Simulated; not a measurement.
# CdRe3: one candidate structure, part 3 of 4

Aim: relax CdRe3 from this start, A15 type (Pm-3n, No. 223), and see where it ends.

DFT PBE, scalar-relativistic, plane waves, PAW.

### 4 Relaxing cell and atoms (candidate A)

File input.yaml:

```yaml
crystal:
  lattice:
    - [5.0282062665, 0.0, 0.0]
    - [0.0, 5.0282062665, 0.0]
    - [0.0, 0.0, 5.0282062665]
  atoms:
    - { symbol: Cd, position: [0.0, 0.0, 0.0] }
    - { symbol: Cd, position: [0.5, 0.5, 0.5] }
    - { symbol: Re, position: [0.0, 0.5, 0.25] }
    - { symbol: Re, position: [0.0, 0.5, 0.75] }
    - { symbol: Re, position: [0.25, 0.0, 0.5] }
    - { symbol: Re, position: [0.75, 0.0, 0.5] }
    - { symbol: Re, position: [0.5, 0.75, 0.0] }
    - { symbol: Re, position: [0.5, 0.25, 0.0] }
basis:
  ecutwfc: 420
kpoints:
  mp_grid: { grid: [8, 8, 8] }
hamiltonian:
  xc: pbe
scf:
  occupations: { method: gaussian, width: 0.1 }
output:
  forces: true
  stress: true
  eigenvalues: true
  write_density: true
  write_potential: true
  elf: true
  volumetric_format: npy
relax:
  adjacent_minimum: "off"
  f_tol: 0.01
  max_steps: 80
  cell: { stress_tol: 0.05 }
```

The run is started by

```
dft run input.yaml --threads 1 --pin off --max-ram 2560MiB --backend cpu --events-out ev --progress --plain --runs-dir out
```

Standard output:

```text
Warning: RAYON_NUM_THREADS=1 ignored (pool sized by the plan → 1); use --threads N
Engine: dft, x86_64-unknown-linux-gnu
Pseudopotentials: kind: paw
Pseudopotential: Cd, paw, valence charge 20, recommended cutoff 420 eV (normal), Cd.paw
Pseudopotential: Re, paw, valence charge 15, recommended cutoff 420 eV (normal), Re.paw
Functional definition: PBE
  parameter kappa = 0.804
  parameter beta = 0.06672455060314922
  exchange = pbe_x(kappa = kappa, mu = beta*pi^2/3)
  correlation = pbe_c(beta = beta)
Crystal: 8 atoms, lattice volume = 127.127 Å³
Basis set: ecut = 420 eV, 2517 PW (Γ), exchange–correlation on 72×72×72 points (8 copies of the dense FFT grid, shifted against one another)
Bands: 78, of which v1, the nominal top of the filled ones, is band 65 counted from 1 (64 counted from 0)
Symmetry: 48 space group operations
Space group: Pm-3n (ITA 223), of the structure as read, at distance tolerance 5.0e-5 Å
k-points: 35 of 512
Non-local potential: Cd, projectors of the file, l = 0: 3, l = 1: 2, l = 2: 2, l = 3: 1
Non-local potential: Re, projectors of the file, l = 0: 3, l = 1: 2, l = 2: 2, l = 3: 1
PAW form: soft (Blöchl's): semilocal exchange-correlation on the pseudo side does not see the compensation charge
PAW one-centre angular grid: Cd, 590 points (default); XC on 64 Gauss nodes
PAW one-centre angular grid: Re, 590 points (default); XC on 64 Gauss nodes
Initial density: superposition of atomic densities (neutral atoms: chi_scale 0, normalization atom), corrected by the library's trained network
Initial wavefunctions: pseudopotential atomic-orbital guess
Functional: x = pbe(κ = 0.804, μ = 0.2195149727645171), c = pbe(β = 0.06672455060314922)
SCF iter   1: F=—  HF=-81711.893558 eV  |F-HF|=—  |Δ(HF+E_count)|=         —  Δρ=9.67e-3  dr2=9.83e-2  ethr=1.77e-3  ⟨swp⟩=5.1  Hψ=8484  notcnv=0
preconditioner: auto → Kerker (q_TF=auto, 2.738 Å⁻¹)  [metal: Δε(μ)=0.034 eV  Ē_g=7.020 eV  σ=0.100 eV  W_gap=0.19  n_scr=32 (ndim 8)  ℏωp=26.8 eV  f_vac=0.000  D(μ)=5.92/eV (n_scr^D=56)]
SCF iter   2: F=—  HF=-81711.878220 eV  |F-HF|=—  |Δ(HF+E_count)|=   1.53e-2  Δρ=4.79e-3  dr2=2.46e-2  ethr=7.56e-5  ⟨swp⟩=2.2  Hψ=3897  notcnv=0
SCF iter   3: F=—  HF=-81711.873564 eV  |F-HF|=—  |Δ(HF+E_count)|=   4.66e-3  Δρ=1.04e-3  dr2=1.55e-3  ethr=1.89e-5  ⟨swp⟩=2.0  Hψ=3647  notcnv=0
SCF iter   4: F=—  HF=-81711.873275 eV  |F-HF|=—  |Δ(HF+E_count)|=   2.89e-4  Δρ=2.58e-4  dr2=9.34e-5  ethr=1.20e-6  ⟨swp⟩=2.0  Hψ=3730  notcnv=0
SCF iter   5: F=—  HF=-81711.873403 eV  |F-HF|=—  |Δ(HF+E_count)|=   1.28e-4  Δρ=5.01e-5  dr2=3.72e-6  ethr=7.18e-8  ⟨swp⟩=2.0  Hψ=3516  notcnv=0
SCF iter   6: F=—  HF=-81711.873403 eV  |F-HF|=—  |Δ(HF+E_count)|=   6.67e-7  Δρ=1.03e-5  dr2=1.19e-7  ethr=2.86e-9  ⟨swp⟩=2.0  Hψ=3501  notcnv=0
SCF iter   7: F=-81711.873403 eV  HF=-81711.873403 eV  |F-HF|=5.82e-11  |Δ(HF+E_count)|=  8.44e-10  Δρ=1.76e-6  dr2=1.96e-9  ethr=7.69e-11  ⟨swp⟩=10.9  Hψ=15377  notcnv=0
SCF 1 converged in 7 iterations: F = -81711.873403 eV  dr2 = 1.96e-9
relax step   1: F+E_penalty+E_count = -81711.87340260 eV  Δ(F+E_penalty+E_count) = +0.000e0 eV  max|allowed force component| = 1.648e-17 eV/Å  Δτ_max = 0.0000 Å  P = +0.199 GPa  Ω = 127.127 Å³  (7 SCF iters, dr2 threshold 1.00e-7 eV, accepted)
Crystal: 8 atoms, lattice volume = 127.449 Å³
Initial density: handed on by an earlier stage of this run
Initial wavefunctions: those handed on with the density
iter 1 solved again at ethr=3.32e-8 eV; its pass at ethr=3.10e-3 eV (dr2=4.32e-5 eV) is discarded
SCF iter   1: F=—  HF=-81711.872733 eV  |F-HF|=—  |Δ(HF+E_count)|=         —  Δρ=1.79e-4  dr2=6.64e-5  ethr=3.32e-8  ⟨swp⟩=2.0  Hψ=10239  notcnv=0
preconditioner: auto → Kerker (q_TF=auto, 2.737 Å⁻¹)  [metal: Δε(μ)=0.022 eV  Ē_g=6.913 eV  σ=0.100 eV  W_gap=0.12  n_scr=32 (ndim 8)  ℏωp=26.7 eV  f_vac=0.000  D(μ)=5.89/eV (n_scr^D=56)]
SCF iter   2: F=—  HF=-81711.872877 eV  |F-HF|=—  |Δ(HF+E_count)|=   1.44e-4  Δρ=8.83e-5  dr2=2.08e-5  ethr=3.32e-8  ⟨swp⟩=2.0  Hψ=3149  notcnv=0
SCF iter   3: F=—  HF=-81711.872871 eV  |F-HF|=—  |Δ(HF+E_count)|=   6.43e-6  Δρ=2.69e-5  dr2=2.11e-6  ethr=1.60e-8  ⟨swp⟩=2.0  Hψ=3730  notcnv=0
iter 4 did not close the SCF: its close was put off for the readings that it lacked (scf_convergence_deferred on its scf_iter line)
SCF iter   4: F=-81711.872870 eV  HF=-81711.872870 eV  |F-HF|=2.62e-8  |Δ(HF+E_count)|=   7.16e-7  Δρ=7.74e-6  dr2=5.64e-8  ethr=1.62e-9  ⟨swp⟩=2.0  Hψ=3870  notcnv=0
iter 5 did not close the SCF: its close was put off for the readings that it lacked (scf_convergence_deferred on its scf_iter line)
SCF iter   5: F=-81711.872870 eV  HF=-81711.872870 eV  |F-HF|=1.08e-9  |Δ(HF+E_count)|=   1.67e-8  Δρ=1.29e-6  dr2=1.96e-9  ethr=4.34e-11  ⟨swp⟩=2.1  Hψ=4852  notcnv=0
SCF iter   6: F=-81711.872870 eV  HF=-81711.872870 eV  |F-HF|=0.00e0  |Δ(HF+E_count)|=  2.62e-10  Δρ=2.02e-7  dr2=3.23e-11  ethr=1.51e-12  ⟨swp⟩=4.1  Hψ=12485  notcnv=0
SCF 2 converged in 6 iterations: F = -81711.872870 eV  dr2 = 3.23e-11
relax step   2: F+E_penalty+E_count = -81711.87287002 eV  Δ(F+E_penalty+E_count) = +5.326e-4 eV  max|allowed force component| = 3.621e-17 eV/Å  Δτ_max = 0.0000 Å  P = -0.462 GPa  Ω = 127.449 Å³  energy of the carried Pulay correction = -2.672e-4 eV  (6 SCF iters, rejected (line search))
Crystal: 8 atoms, lattice volume = 127.224 Å³
iter 1 solved again at ethr=1.58e-8 eV; its pass at ethr=3.10e-3 eV (dr2=2.06e-5 eV) is discarded
SCF iter   1: F=—  HF=-81711.873237 eV  |F-HF|=—  |Δ(HF+E_count)|=         —  Δρ=1.26e-4  dr2=3.23e-5  ethr=1.58e-8  ⟨swp⟩=2.0  Hψ=10232  notcnv=0
preconditioner: auto → Kerker (q_TF=auto, 2.738 Å⁻¹)  [metal: Δε(μ)=0.023 eV  Ē_g=6.921 eV  σ=0.100 eV  W_gap=0.13  n_scr=32 (ndim 8)  ℏωp=26.7 eV  f_vac=0.000  D(μ)=5.87/eV (n_scr^D=56)]
SCF iter   2: F=—  HF=-81711.873378 eV  |F-HF|=—  |Δ(HF+E_count)|=   1.40e-4  Δρ=6.16e-5  dr2=1.01e-5  ethr=1.58e-8  ⟨swp⟩=2.0  Hψ=3151  notcnv=0
SCF iter   3: F=—  HF=-81711.873383 eV  |F-HF|=—  |Δ(HF+E_count)|=   4.94e-6  Δρ=1.88e-5  dr2=1.02e-6  ethr=7.77e-9  ⟨swp⟩=2.0  Hψ=3730  notcnv=0
SCF iter   4: F=—  HF=-81711.873382 eV  |F-HF|=—  |Δ(HF+E_count)|=   3.49e-7  Δρ=5.34e-6  dr2=2.67e-8  ethr=7.87e-10  ⟨swp⟩=2.0  Hψ=3868  notcnv=0
SCF iter   5: F=—  HF=-81711.873382 eV  |F-HF|=—  |Δ(HF+E_count)|=   8.06e-9  Δρ=8.96e-7  dr2=9.40e-10  ethr=2.06e-11  ⟨swp⟩=2.0  Hψ=4851  notcnv=0
SCF iter   6: F=-81711.873382 eV  HF=-81711.873382 eV  |F-HF|=1.46e-11  |Δ(HF+E_count)|=  8.73e-11  Δρ=1.39e-7  dr2=1.52e-11  ethr=1.00e-12  ⟨swp⟩=6.0  Hψ=11694  notcnv=0
SCF 3 converged in 6 iterations: F = -81711.873382 eV  dr2 = 1.52e-11
relax step   3: F+E_penalty+E_count = -81711.87338215 eV  Δ(F+E_penalty+E_count) = +2.045e-5 eV  max|allowed force component| = 5.753e-17 eV/Å  Δτ_max = 0.0000 Å  P = -0.001 GPa  Ω = 127.224 Å³  energy of the carried Pulay correction = -8.046e-5 eV  (6 SCF iters, accepted)
Initial wavefunctions: pseudopotential atomic-orbital guess (no wavefunctions were taken with the density)
iter 1 solved again at ethr=3.48e-8 eV; its pass at ethr=3.10e-3 eV (dr2=4.52e-5 eV) is discarded
SCF iter   1: F=—  HF=-81711.873259 eV  |F-HF|=—  |Δ(HF+E_count)|=         —  Δρ=1.83e-6  dr2=9.32e-10  ethr=3.48e-8  ⟨swp⟩=3.5  Hψ=14898  notcnv=0
eigensolver tolerance schedule: the retry pair's looser diagonalisation over-reported the residual by 48512.38 of it (diagonalisation noise at 1.19 of the residual, at the tolerance the schedule requests for it); recorded, not acted on — ethr = c·dr2/N_el stays at c = 1.0e-1
preconditioner: auto → Kerker (q_TF=auto, 2.738 Å⁻¹)  [metal: Δε(μ)=0.022 eV  Ē_g=6.923 eV  σ=0.100 eV  W_gap=0.12  n_scr=32 (ndim 8)  ℏωp=26.7 eV  f_vac=0.000  D(μ)=5.87/eV (n_scr^D=56)]
SCF iter   2: F=—  HF=-81711.873425 eV  |F-HF|=—  |Δ(HF+E_count)|=   1.66e-4  Δρ=8.69e-7  dr2=1.81e-10  ethr=1.00e-12  ⟨swp⟩=3.5  Hψ=6916  notcnv=0
iter 3 did not close the SCF: its close was put off for the readings that it lacked (scf_convergence_deferred on its scf_iter line)
SCF iter   3: F=-81711.873425 eV  HF=-81711.873425 eV  |F-HF|=7.28e-11  |Δ(HF+E_count)|=  4.37e-11  Δρ=3.94e-7  dr2=4.66e-11  ethr=1.00e-12  ⟨swp⟩=1.0  Hψ=2730  notcnv=0
iter 4 did not close the SCF: its close was put off for the readings that it lacked (scf_convergence_deferred on its scf_iter line)
SCF iter   4: F=-81711.873425 eV  HF=-81711.873425 eV  |F-HF|=1.46e-11  |Δ(HF+E_count)|=  1.46e-11  Δρ=5.65e-8  dr2=1.91e-12  ethr=1.00e-12  ⟨swp⟩=1.0  Hψ=2730  notcnv=0
iter 5 did not close the SCF: its close was put off for the readings that it lacked (scf_convergence_deferred on its scf_iter line)
SCF iter   5: F=-81711.873425 eV  HF=-81711.873425 eV  |F-HF|=2.91e-11  |Δ(HF+E_count)|=  2.91e-11  Δρ=2.14e-8  dr2=4.24e-13  ethr=1.00e-12  ⟨swp⟩=1.0  Hψ=2730  notcnv=0
iter 6 did not close the SCF: its close was put off for the readings that it lacked (scf_convergence_deferred on its scf_iter line)
SCF iter   6: F=-81711.873425 eV  HF=-81711.873425 eV  |F-HF|=4.37e-11  |Δ(HF+E_count)|=  4.37e-11  Δρ=8.60e-9  dr2=7.13e-14  ethr=1.00e-12  ⟨swp⟩=1.0  Hψ=2730  notcnv=0
SCF iter   7: F=-81711.873425 eV  HF=-81711.873425 eV  |F-HF|=1.46e-11  |Δ(HF+E_count)|=    0.00e0  Δρ=3.41e-9  dr2=1.17e-14  ethr=1.00e-12  ⟨swp⟩=2.1  Hψ=7800  notcnv=0
SCF 4 converged in 7 iterations: F = -81711.873425 eV  dr2 = 1.17e-14
relax step   4: F+E_penalty+E_count = -81711.87342474 eV  Δ(F+E_penalty+E_count) = -4.259e-5 eV  max|allowed force component| = 5.168e-17 eV/Å  Δτ_max = 0.0000 Å  P = -0.001 GPa  Ω = 127.224 Å³  stress off target by 5.98e-4 GPa  SCF on the basis re-selected at this cell (its energy is not comparable with the rows above)  (7 SCF iters)
basis re-selected at this cell: Δ(F+E_penalty+E_count) = -4.259e-5 eV, ΔP = +0.000 GPa vs the last step (what re-selecting the basis moved, of the pressure what is left beyond the Pulay correction that the steps carried, after the strain that the cell walked since its last selection, with what the two solves' SCF thresholds leave and, on support functions, any second-order correction that the steps lacked; it is no measure of the basis error at this ecutwfc). This SCF's stress stands 5.98e-4 GPa from its target on what of the cell is left free (relax.cell.stress_tol is 5.00e-2 GPa) and its largest allowed force component is 5.17e-17 eV/Å (relax.f_tol is 1.00e-2 eV/Å): within both
SCF converged after 7 iterations
Free energy (F): -81711.873425 eV
Harris-Foulkes:  -81711.873425 eV  (|F-HF|=1.46e-11)
Internal energy: -81711.844070 eV  (E = F + TS)
E sigma→0 (E₀):  -81711.858747 eV
Entropy (-TS):   -0.029355 eV (-3.669 meV/atom)
Fermi energy:    22.209715 eV
--- Per-component energies (eV) ---
  E_band       = -1134.858338
  E_kinetic    = 4243.327269
  E_local      = -10138.350914  (includes V_loc(G=0)·N_el)
  E_nonlocal   = 363.414071
  E_hartree    = 4295.007833
  E_xc         = -2773.250283
  E_vxc        = -2263.383886  (∫ρ·V_xc dr)
  E_paw        = -60115.769436  (= ΣΔE_a)
  E_vpaw       = -1929.880106  (= ΣTr[D̂ρ^β])
  E_aug_tail   = -0.000430  (compensation charges beyond the density's cutoff)
  E_ewald      = -17586.222179
  E_smearing   = -0.029355  (= −TS)
  E_closure    = 0.000000  (closes the sum)
  Σ components = -81711.873425   (vs F -81711.873425, Δ=0.00e0)
--- Forces (eV/Å), atoms counted from 1 ---
  atom   1  Cd     0.00000000     0.00000000     0.00000000
  atom   2  Cd     0.00000000     0.00000000     0.00000000
  atom   3  Re     0.00000000    -0.00000000     0.00000000
  atom   4  Re    -0.00000000    -0.00000000    -0.00000000
  atom   5  Re    -0.00000000    -0.00000000    -0.00000000
  atom   6  Re     0.00000000     0.00000000    -0.00000000
  atom   7  Re    -0.00000000    -0.00000000    -0.00000000
  atom   8  Re     0.00000000     0.00000000     0.00000000
  max |Σ_I F_I| component: 3.99e-17 eV/Å
--- Stress (GPa, compression-positive) ---
       -0.000598      -0.000000       0.000000
       -0.000000      -0.000598      -0.000000
        0.000000      -0.000000      -0.000598
  P = ⅓ Tr σ = -0.0006 GPa (-0.006 kbar)
--- Band table (eV; the first three rows and the last of 35) ---
  k-point 0: bands = ["-80.7660", "-80.7660", "-58.3251", "-58.3008", "-58.3008", "-58.1906", "-58.1906", "-58.1906", "-41.8276", "-41.8276", "-41.8276", "-41.8274", "-41.8274", "-41.8274", "-20.9825", "-20.9825", "-20.8772", "-20.3097", "-20.3097", "-20.3097", "-20.0536", "-20.0536", "-20.0536", "-20.0532", "-20.0532", "-20.0532", "-19.9785", "-19.9785", "-19.9785", "-19.5145", "-19.5145", "-19.5145", "11.8920", "12.6035", "12.6035", "12.9378", "12.9378", "12.9378", "12.9617", "12.9617", "13.1613", "13.1613", "13.1613", "15.7992", "16.7423", "16.7423", "16.7423", "16.7746", "16.7746", "17.1947", "17.8004", "17.8004", "17.8004", "18.5683", "18.8082", "18.8082", "18.8082", "19.9389", "19.9389", "19.9733", "19.9733", "19.9733", "22.4379", "22.4379", "22.4379", "23.5325", "23.5325", "24.1214", "24.1214", "24.1214", "24.1536", "24.1536", "24.1536", "24.7736", "24.7736", "26.3134", "26.3134", "26.3134"]
  k-point 1: bands = ["-80.7660", "-80.7660", "-58.3232", "-58.3014", "-58.2976", "-58.1951", "-58.1906", "-58.1906", "-41.8276", "-41.8276", "-41.8275", "-41.8274", "-41.8274", "-41.8274", "-20.9806", "-20.9563", "-20.8564", "-20.3079", "-20.3079", "-20.2990", "-20.0754", "-20.0754", "-20.0630", "-20.0504", "-20.0293", "-20.0293", "-19.9821", "-19.9821", "-19.9813", "-19.5731", "-19.5146", "-19.5146", "12.0231", "12.5969", "12.6401", "12.9268", "12.9268", "12.9434", "12.9452", "12.9588", "13.1413", "13.1413", "13.1489", "15.6008", "16.6433", "16.7488", "16.8133", "16.8133", "17.1308", "17.2649", "17.8183", "17.8615", "17.8615", "18.5344", "18.6427", "18.7227", "18.7227", "19.9559", "20.0089", "20.0715", "20.0990", "20.0990", "22.4248", "22.4248", "22.4446", "23.3345", "23.3873", "23.9882", "23.9882", "24.1009", "24.1009", "24.2301", "24.2954", "24.5436", "24.6016", "26.1015", "26.1833", "26.1833"]
  k-point 2: bands = ["-80.7660", "-80.7660", "-58.3188", "-58.3034", "-58.2875", "-58.2078", "-58.1906", "-58.1906", "-41.8276", "-41.8276", "-41.8274", "-41.8274", "-41.8274", "-41.8273", "-20.9750", "-20.9379", "-20.7391", "-20.3038", "-20.3038", "-20.2693", "-20.0911", "-20.0911", "-20.0900", "-20.0423", "-20.0099", "-20.0099", "-19.9897", "-19.9897", "-19.9895", "-19.7380", "-19.5149", "-19.5149", "12.3826", "12.5884", "12.7315", "12.8923", "12.8923", "12.9195", "12.9509", "12.9602", "13.1040", "13.1040", "13.1158", "15.2272", "16.3545", "16.4938", "17.0018", "17.0018", "17.6970", "17.8515", "17.9105", "17.9105", "17.9272", "18.1635", "18.7290", "18.7290", "18.8509", "19.8867", "20.1208", "20.2049", "20.2218", "20.2218", "22.3378", "22.4172", "22.4172", "23.0143", "23.1197", "23.7634", "23.7634", "23.7857", "24.0085", "24.0085", "24.2823", "24.4041", "24.4846", "25.7545", "25.7545", "25.7616"]
  k-point 34: bands = ["-80.7660", "-80.7660", "-58.2500", "-58.2500", "-58.2500", "-58.2500", "-58.2500", "-58.2500", "-41.8273", "-41.8273", "-41.8273", "-41.8273", "-41.8273", "-41.8273", "-20.2878", "-20.2878", "-20.2878", "-20.2878", "-20.2878", "-20.2878", "-20.2515", "-20.2515", "-20.0685", "-20.0685", "-20.0685", "-20.0685", "-20.0685", "-20.0685", "-20.0263", "-20.0263", "-20.0263", "-20.0263", "12.7915", "12.7915", "12.7915", "12.7915", "12.7915", "12.7915", "12.8666", "12.8666", "12.8666", "12.8666", "16.0308", "16.0308", "17.2255", "17.2255", "17.2255", "17.2255", "17.2255", "17.2255", "18.8035", "18.8035", "18.8035", "18.8035", "18.8035", "18.8035", "20.3209", "20.3209", "20.3209", "20.3209", "20.3209", "20.3209", "20.7558", "20.7558", "20.7558", "20.7558", "22.7049", "22.7049", "22.7049", "22.7049", "22.7049", "22.7049", "23.9527", "23.9527", "23.9527", "23.9527", "23.9527", "23.9527"]
--- Relaxed structure (3 steps of the walk, 2 accepted, 1 SCFs on fresh bases) ---
  F+E_penalty+E_count = -81711.87342474 eV   max|allowed force component| = 5.168e-17 eV/Å   (the final SCF, on the basis selected at the relaxed cell)
  cell:  # Å, volume = 127.2242 Å³
    - [5.02948180481474, 5.135813185032629e-34, 2.5679065925163143e-34]
    - [5.135813185032629e-34, 5.02948180481474, 0.0]
    - [2.5679065925163143e-34, 0.0, 5.02948180481474]
  atoms:
    - { symbol: Cd, position: [-3.11356073437277e-36, -2.4188443297442307e-36, -5.049649245084606e-37] }
    - { symbol: Cd, position: [0.5, 0.5, 0.5] }
    - { symbol: Re, position: [-1.1685106547846204e-36, 0.5, 0.25] }
    - { symbol: Re, position: [5.215243452581596e-36, 0.5, 0.75] }
    - { symbol: Re, position: [0.25, -3.373913791900973e-35, 0.5] }
    - { symbol: Re, position: [0.75, 4.2865911369384873e-35, 0.5] }
    - { symbol: Re, position: [0.5, 0.75, -1.059802927980698e-37] }
    - { symbol: Re, position: [0.5, 0.25, -1.059802927980698e-37] }
```

Run time: 47 s. Hardware: 1 thread of Intel Xeon 6975P-C (Granite Rapids), shared host; peak memory 0.62 GiB.

The steps of the relaxation:

```
step  energy from step 1 (eV/cell)  largest force component (eV/Å)  pressure (GPa)  volume (Å³)
   1                        0.0000                          0.0000            0.20       127.13
   2                        0.0005                          0.0000           -0.46       127.45
   3                        0.0000                          0.0000            0.00       127.22
   4                        0.0000                          0.0000            0.00       127.22
```

Step 1 is the start. Step 4 repeats the geometry before it on a plane-wave basis chosen anew for that cell, so its energy need not be comparable with the rows above. Step 2 was tried and not accepted.

|  | before | after | change |
| --- | --- | --- | --- |
| a (Å) | 5.028 | 5.029 | 0.0 % |
| b (Å) | 5.028 | 5.029 | 0.0 % |
| c (Å) | 5.028 | 5.029 | 0.0 % |
| volume (Å³/atom) | 15.89 | 15.90 | +0.1 % |
| shortest distance (Å) | 2.514 | 2.515 | 0.0 % |
| space group (0.01 Å) | Pm-3n | Pm-3n | same |

Forces and stress were held to the start's 48 operations: a distortion of lower symmetry was not tested.

Density in a lattice plane of the grid's cell (edges 5.03 and 5.03 Å, at 0.000 of the third edge), which holds Cd and Re.

Ten even steps from ' ' (0.25 e/Å³) to '@' (26.53 e/Å³):
```
##**--..                                  ..--**
--::..                                      ..::
                                                
                                                
                                                
                                                
                                                
        ..........              ..........      
      ....::::::....          ....::::::....    
      ..::::::::::..          ..::::::::::..    
      ....::::::....          ....::::::....    
        ..........              ..........      
                                                
                                                
                                                
                                                
                                                
--::..                                      ..::
##**--..                                  ..--**
@@%%==..                                  ..==%%
```
Columns run along the first of these edges and rows up along the second, over one cell in 24 and 20 even steps from the bottom left corner. Atoms in the plane (fractional): Cd at (1.00, 1.00), Re at (0.25, 0.50), Re at (0.75, 0.50).

ELF in the same plane.

Ten even steps from '0' (0.20) to '9' (0.92):
```
875310023332223332001357
543200122222222222100234
221000123222222232100012
000000122322222322100000
000000011222222211000000
221000110012221001100012
320024542001210024542002
321357775311211357775312
323675456532223565457632
224663136642224663136642
323675456532223565457632
321357775311211357775312
320024542001210024542002
221000110012221001100012
000000011222222211000000
000000122322222322100000
221000123222222232100012
543200122222222222100234
875310023332223332001357
996310023333233332001369
```
Columns run along the first of these edges and rows up along the second, over one cell in 24 and 20 even steps from the bottom left corner. Atoms in the plane (fractional): Cd at (1.00, 1.00), Re at (0.25, 0.50), Re at (0.75, 0.50).

Both are smooth fields of the valence electrons: close to the nuclei they are not physical.

(Part 3 of 4 ends here.)
